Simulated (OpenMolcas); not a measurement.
# SnHClOF2 (SMILES [OH][Sn]([F])([F])[Cl]): a chain of runs

Wanted: a series of 14 runs (HF/ANO-RCC-VDZ, CASSCF(8,7)/ANO-RCC-VDZ, CASPT2[IPEA 0](8,7)/ANO-RCC-VDZ, MC-PDFT[tLSDA](8,7)/ANO-RCC-VDZ, RASPT2(8,11)/ANO-RCC-VDZ, PC-NEVPT2(8,7)/ANO-RCC-VDZ, CASPT2(7,7)/ANO-RCC-VDZ, CASPT2(8,7)/ANO-RCC-VDZ) of ClF2HOSn. 

The results are computed with OpenMolcas 26.06.

2 further runs of the same task are left out: 2 set aside as unsound or not needed.

## 1. The structure to begin with

SnHClOF2: 6 atoms, total charge 0, spin state singlet. As SMILES, `[OH][Sn]([F])([F])[Cl]`. The shape is that of a PBE0-D4/def2-TZVP optimisation. This is one conformer, not always the lowest.

Bond lengths: O1–Sn2 1.922 Å, Sn2–F3 1.884 Å, Sn2–F4 1.892 Å, Sn2–Cl5 2.279 Å, O1–H6 0.962 Å. Angles: O1–Sn2–F3 106.5°, O1–Sn2–F4 110.4°, O1–Sn2–Cl5 114.9°, F3–Sn2–F4 106.2°, F3–Sn2–Cl5 110.3°, F4–Sn2–Cl5 108.2°, Sn2–O1–H6 113.6°.

## 2. A single-point energy at HF/ANO-RCC-VDZ (DKH2, RICD fitting) (run 1)

File step1.inp:

```
* ClF2HOSn Hartree-Fock
&gateway
coord
6
angstrom
O       -0.464000       0.283900       1.476300
Sn       0.252400      -0.175700      -0.247500
F        1.982500      -0.856500       0.056700
F       -0.743300      -1.587100      -1.019700
Cl       0.329400       1.540600      -1.744400
H       -1.315000       0.730600       1.432500
basis
ANO-RCC-VDZ
group
NoSym
ricd
&seward
&scf
prorbitals
0
```

The run is started by

```sh
$ export MOLCAS_MEM=1860
$ pymolcas step1.inp > step1.log
```

The program printed (excerpt; [...] marks lines left out):

```text
--- Start Module: gateway ---
[...]
--- Stop Module: gateway /rc=_RC_ALL_IS_WELL_ ---
[...]
--- Start Module: seward ---
[...]
      Basis functions           73
--- Stop Module: seward /rc=_RC_ALL_IS_WELL_ ---
[...]
--- Start Module: scf ---
[...]
       Convergence after  12 Iterations
[...]
::    Total SCF energy                              -6908.0035101255
[...]
      Total spin, S                                     0.0000000000
[...]
      Total electronic charge=   94.000000
      Total            charge=   -0.000000
[...]
      Dipole Moment (debye):
      Origin of the operator (angstrom)=    0.2696   -0.0397   -0.3998
                   X= -2.3777E+00               Y=  2.4232E+00               Z=  2.4967E-01           Total=  3.4041E+00
      Quadrupole Moment (debye*angstrom):
[...]
--- Stop Module: scf /rc=_RC_ALL_IS_WELL_ ---
[...]
```

Wall time 9.6 s (1 thread of AMD EPYC 7R43 (Zen 3), shared host); peak memory 0.33 GiB.

## 3. The vertical excitations at CASSCF(8,7)/ANO-RCC-VDZ (DKH2, RICD fitting, 2 states averaged) (run 2)

File step2.inp:

```
&GATEWAY
  Coord
  6
  angstrom
  O       -0.464000       0.283900       1.476300
  Sn       0.252400      -0.175700      -0.247500
  F        1.982500      -0.856500       0.056700
  F       -0.743300      -1.587100      -1.019700
  Cl       0.329400       1.540600      -1.744400
  H       -1.315000       0.730600       1.432500
  Basis=ANO-RCC-VDZ
  Group=NoSym
  RICD

&SEWARD

&RASSCF
  FileOrb=$CurrDir/step1.ScfOrb
  Spin=1
  Nactel=8 0 0
  Inactive=43
  Ras2=7
  CIRoot=2 2 1
  OrbListing=Few
```

The run is started by

```sh
$ export MOLCAS_MEM=1860
$ pymolcas step2.inp > step2.log
```

The program printed (excerpt; [...] marks lines left out):

```text
--- Start Module: gateway ---
[...]
--- Stop Module: gateway /rc=_RC_ALL_IS_WELL_ ---
[...]
--- Start Module: seward ---
[...]
      Basis functions           73
--- Stop Module: seward /rc=_RC_ALL_IS_WELL_ ---
[...]
--- Start Module: rasscf ---
[...]
      Number of active orbitals                  7
[...]
      Spin quantum number                      0.0
[...]
      Active orbitals                            7
[...]
      Number of CSFs                           490
[...]
      Number of root(s) required                 2
[...]
      Convergence after 48 iterations
[...]
      printout of CI-coefficients larger than  0.05 for root  1
      energy=   -6908.060093
      conf/sym  1111111     Coeff  Weight
             1  2222000  -0.97132 0.94347
             2  222ud00  -0.06187 0.00383
            31  2u22d00  -0.10312 0.01063
           131  2022200   0.07699 0.00593
           174  0222020   0.05161 0.00266
[...]
      Natural orbitals and occupation numbers for root  1
      sym 1:   1.975240   1.961149   1.999230   1.980128   0.045619   0.014656   0.023978
      Natural orbitals and occupation numbers for root  2
      sym 1:   1.972925   1.970182   0.991771   1.999063   1.014912   0.027400   0.023747
      ************************************************************************************************************************
      *                                                    Final results                                                     *
[...]
::    RASSCF root number  1 Total energy:  -6908.06009303
::    RASSCF root number  2 Total energy:  -6907.84000160
[...]
      Total electronic charge=   94.000000
      Total            charge=   -0.000000
[...]
      Dipole Moment (debye):
      Origin of the operator (angstrom)=    0.2696   -0.0397   -0.3998
                   X= -2.0525E+00               Y=  6.2932E+00               Z= -2.9174E+00           Total=  7.2338E+00
      Quadrupole Moment (debye*angstrom):
[...]
--- Stop Module: rasscf /rc=_RC_ALL_IS_WELL_ ---
[...]
```

Wall time 18 s (1 thread of AMD EPYC 7R43 (Zen 3), shared host); peak memory 0.33 GiB.

Runs 3 to 6 aren't shown in full; the table further down has their settings and results.

## 4. The vertical excitations at PC-NEVPT2(8,7)/ANO-RCC-VDZ (DKH2, RICD fitting, pt2 variant QD-PC-NEVPT2, 2 states averaged) (run 7)

File step7.input:

```
&GATEWAY
Coord
6
angstrom
O       -0.464000       0.283900       1.476300
Sn       0.252400      -0.175700      -0.247500
F        1.982500      -0.856500       0.056700
F       -0.743300      -1.587100      -1.019700
Cl       0.329400       1.540600      -1.744400
H       -1.315000       0.730600       1.432500
Basis
ANO-RCC-VDZ
Group
NoSym
RICD
&SEWARD
&RASSCF
FileOrb
$CurrDir/step2.RasOrb
Spin
1
Nactel
8 0 0
Inactive
43
Ras2
7
CIRoot
2 2 1
OrbListing
Few
&CASPT2
PC-NEVPT2
Multistate
all
```

The run is started by

```sh
$ export MOLCAS_MEM=1860
$ pymolcas step7.input > step7.log
```

The program printed (excerpt; [...] marks lines left out):

```text
--- Start Module: gateway ---
[...]
--- Stop Module: gateway /rc=_RC_ALL_IS_WELL_ ---
[...]
      Basis functions           73
[...]
--- Start Module: rasscf ---
[...]
      Number of active orbitals                  7
[...]
      Spin quantum number                      0.0
[...]
      Active orbitals                            7
[...]
      Number of CSFs                           490
[...]
      Number of root(s) required                 2
[...]
      Convergence after  5 iterations
[...]
      printout of CI-coefficients larger than  0.05 for root  1
      energy=   -6908.060093
      conf/sym  1111111     Coeff  Weight
             1  2222000  -0.97133 0.94347
             2  222ud00  -0.06184 0.00382
            31  2u22d00  -0.10314 0.01064
           131  2022200   0.07701 0.00593
           174  0222020   0.05161 0.00266
[...]
      Natural orbitals and occupation numbers for root  1
      sym 1:   1.975242   1.961153   1.999231   1.980126   0.045616   0.014657   0.023975
      Natural orbitals and occupation numbers for root  2
      sym 1:   1.972932   1.970189   0.991772   1.999065   1.014904   0.027395   0.023744
      ************************************************************************************************************************
      *                                                    Final results                                                     *
[...]
::    RASSCF root number  1 Total energy:  -6908.06009313
::    RASSCF root number  2 Total energy:  -6907.84000149
[...]
      Total electronic charge=   94.000000
      Total            charge=   -0.000000
[...]
      Dipole Moment (debye):
      Origin of the operator (angstrom)=    0.2696   -0.0397   -0.3998
                   X= -2.0523E+00               Y=  6.2928E+00               Z= -2.9180E+00           Total=  7.2337E+00
      Quadrupole Moment (debye*angstrom):
[...]
--- Stop Module: rasscf /rc=_RC_ALL_IS_WELL_ ---
[...]
--- Start Module: caspt2 ---
[...]
::    QD-PC-NEVPT2 Root  1     Total energy:  -6908.46943249
::    QD-PC-NEVPT2 Root  2     Total energy:  -6908.24287670
[...]
::    QD-SC-NEVPT2 Root  1     Total energy:  -6908.46740370
::    QD-SC-NEVPT2 Root  2     Total energy:  -6908.24043117
[...]
--- Stop Module: caspt2 /rc=_RC_ALL_IS_WELL_ ---
[...]
```

Run time: 12 s. Hardware: 1 thread of AMD EPYC 7R43 (Zen 3), shared host; peak memory 0.33 GiB.

Runs 8 to 13 aren't shown in full; the table further down has their settings and results.

## 5. The vertical excitations at CASPT2(8,7)/ANO-RCC-VDZ (DKH2, RICD fitting, ipea shift 0.25 Eh, pt2 variant MS, real shift 0.3 Eh, 2 states averaged) (run 14)

File step14.inp:

```
* ClF2HOSn CASPT2

&GATEWAY
 COORD
 6
 angstrom
 O       -0.464000       0.283900       1.476300
 Sn       0.252400      -0.175700      -0.247500
 F        1.982500      -0.856500       0.056700
 F       -0.743300      -1.587100      -1.019700
 Cl       0.329400       1.540600      -1.744400
 H       -1.315000       0.730600       1.432500
 BASIS=ANO-RCC-VDZ
 GROUP=NoSym
 RICD

&SEWARD

&RASSCF
 FILEORB=$CurrDir/step2.RasOrb
 SPIN=1
 NACTEL=8 0 0
 INACTIVE=43
 RAS2=7
 CIROOT=2 2 1
 ORBLISTING=Few
 PRWF=0.01

&CASPT2
 MULTISTATE=all
 IPEA=0.25
 SHIFT=0.3
```

The run is started by

```sh
$ export MOLCAS_MEM=1860
$ pymolcas step14.inp > step14.log
```

The program printed (excerpt; [...] marks lines left out):

```text
--- Start Module: gateway ---
[...]
--- Stop Module: gateway /rc=_RC_ALL_IS_WELL_ ---
[...]
      Basis functions           73
[...]
--- Start Module: rasscf ---
[...]
      Number of active orbitals                  7
[...]
      Spin quantum number                      0.0
[...]
      Active orbitals                            7
[...]
      Number of CSFs                           490
[...]
      Number of root(s) required                 2
[...]
      Convergence after  5 iterations
[...]
      printout of CI-coefficients larger than  0.01 for root  1
      energy=   -6908.060093
      conf/sym  1111111     Coeff  Weight
             1  2222000  -0.97133 0.94347
             2  222ud00  -0.06184 0.00382
             3  2220200   0.04402 0.00194
             8  2220u0d  -0.01737 0.00030
            10  2220002   0.03183 0.00101
            19  22u200d   0.01244 0.00015
[...]
      Natural orbitals and occupation numbers for root  1
      sym 1:   1.975242   1.961153   1.999231   1.980126   0.045616   0.014657   0.023975
      Natural orbitals and occupation numbers for root  2
      sym 1:   1.972932   1.970189   0.991772   1.999065   1.014904   0.027395   0.023744
      ************************************************************************************************************************
      *                                                    Final results                                                     *
[...]
::    RASSCF root number  1 Total energy:  -6908.06009313
::    RASSCF root number  2 Total energy:  -6907.84000149
[...]
      Total electronic charge=   94.000000
      Total            charge=   -0.000000
[...]
      Dipole Moment (debye):
      Origin of the operator (angstrom)=    0.2696   -0.0397   -0.3998
                   X= -2.0523E+00               Y=  6.2928E+00               Z= -2.9180E+00           Total=  7.2337E+00
      Quadrupole Moment (debye*angstrom):
[...]
--- Stop Module: rasscf /rc=_RC_ALL_IS_WELL_ ---
[...]
--- Start Module: caspt2 ---
[...]
::    CASPT2 Root  1     Total energy:  -6908.46813240
::    CASPT2 Root  2     Total energy:  -6908.24399119
[...]
::    MS-CASPT2 Root  1     Total energy:  -6908.46813560
::    MS-CASPT2 Root  2     Total energy:  -6908.24398800
[...]
--- Stop Module: caspt2 /rc=_RC_ALL_IS_WELL_ ---
[...]
```

Run time: 16 s. Hardware: 1 thread of AMD EPYC 7R43 (Zen 3), shared host; peak memory 0.33 GiB.

## 6. The series

```
run                                                                                                                            level      starting guess        task  partner    energy (Eh)  dipole moment (D) of the reference  wall time
  1                                                                                              HF/ANO-RCC-VDZ (DKH2, RICD fitting)                   –      energy     base   -6908.003510                                3.40      9.6 s
  2                                                                  CASSCF(8,7)/ANO-RCC-VDZ (DKH2, RICD fitting, 2 states averaged)  orbitals of step 1     excited     base   -6908.060093                                3.83       18 s
  3      CASPT2[IPEA 0](8,7)/ANO-RCC-VDZ (DKH2, RICD fitting, ipea shift 0 Eh, pt2 variant MS, real shift 0.1 Eh, 2 states averaged)  orbitals of step 2     excited     base   -6908.472638                                3.83       13 s
  4       CASPT2[IPEA 0](8,7)/ANO-RCC-VDZ (DKH2, RICD fitting, ipea shift 0 Eh, pt2 variant MS, 2 states averaged, sigma2 shift 0.3)  orbitals of step 2     excited     base   -6908.473209                                3.83       13 s
  5                                                          MC-PDFT[tLSDA](8,7)/ANO-RCC-VDZ (DKH2, RICD fitting, 2 states averaged)  orbitals of step 2     excited     base   -6905.277335                                3.83       11 s
  6                             RASPT2(8,11)/ANO-RCC-VDZ (DKH2, RICD fitting, ipea shift 0.25 Eh, pt2 variant SS, 2 states averaged)  orbitals of step 2     excited     base   -6908.469827                                3.41       39 s
  7                                     PC-NEVPT2(8,7)/ANO-RCC-VDZ (DKH2, RICD fitting, pt2 variant QD-PC-NEVPT2, 2 states averaged)  orbitals of step 2     excited     base   -6908.469432                                3.83       12 s
  8                              CASPT2(7,7)/ANO-RCC-VDZ (DKH2, RICD fitting, ipea shift 0.25 Eh, pt2 variant SS, 2 states averaged)  orbitals of step 2     excited   cation   -6908.006717                                   –       18 s
  9  CASPT2[IPEA 0](8,7)/ANO-RCC-VDZ (DKH2, RICD fitting, ipea shift 0 Eh, pt2 variant SS, 2 states averaged, second multiplicity 3)  orbitals of step 2  spin-orbit     base   -6908.473174                                   –       26 s
 10                                                                                     CASSCF(8,7)/ANO-RCC-VDZ (DKH2, RICD fitting)  orbitals of step 2    optimise     base  not converged                                   –    7.1 min
 11                                                           PC-NEVPT2(8,7)/ANO-RCC-VDZ (DKH2, RICD fitting, pt2 variant PC-NEVPT2)  orbitals of step 2      energy  rattled   -6908.464168                                3.92       20 s
 12                                                                  CASSCF(8,7)/ANO-RCC-VDZ (DKH2, RICD fitting, 2 states averaged)  orbitals of step 2     excited     base   -6908.060093                                3.83       14 s
 13                             CASPT2(8,7)/ANO-RCC-VDZ (DKH2, RICD fitting, ipea shift 0.25 Eh, pt2 variant XMS, 2 states averaged)  orbitals of step 2     excited     base   -6908.477039                                3.83       16 s
 14           CASPT2(8,7)/ANO-RCC-VDZ (DKH2, RICD fitting, ipea shift 0.25 Eh, pt2 variant MS, real shift 0.3 Eh, 2 states averaged)  orbitals of step 2     excited     base   -6908.468136                                3.83       16 s
```

## 7. What came out

| quantity | value |
| --- | --- |
| run 14, CASPT2(8,7)/ANO-RCC-VDZ: energy of the lowest of 2 roots | -6908.46814 Eh |
| run 14, CASPT2(8,7)/ANO-RCC-VDZ: dipole moment (CASSCF density) | 3.83 D |
| run 14, CASPT2(8,7)/ANO-RCC-VDZ: lowest excitation energy within this active space | 6.10 eV |

All runs together took 11 min, the longest 7.1 min. 1 of the 14 runs did not end normally.
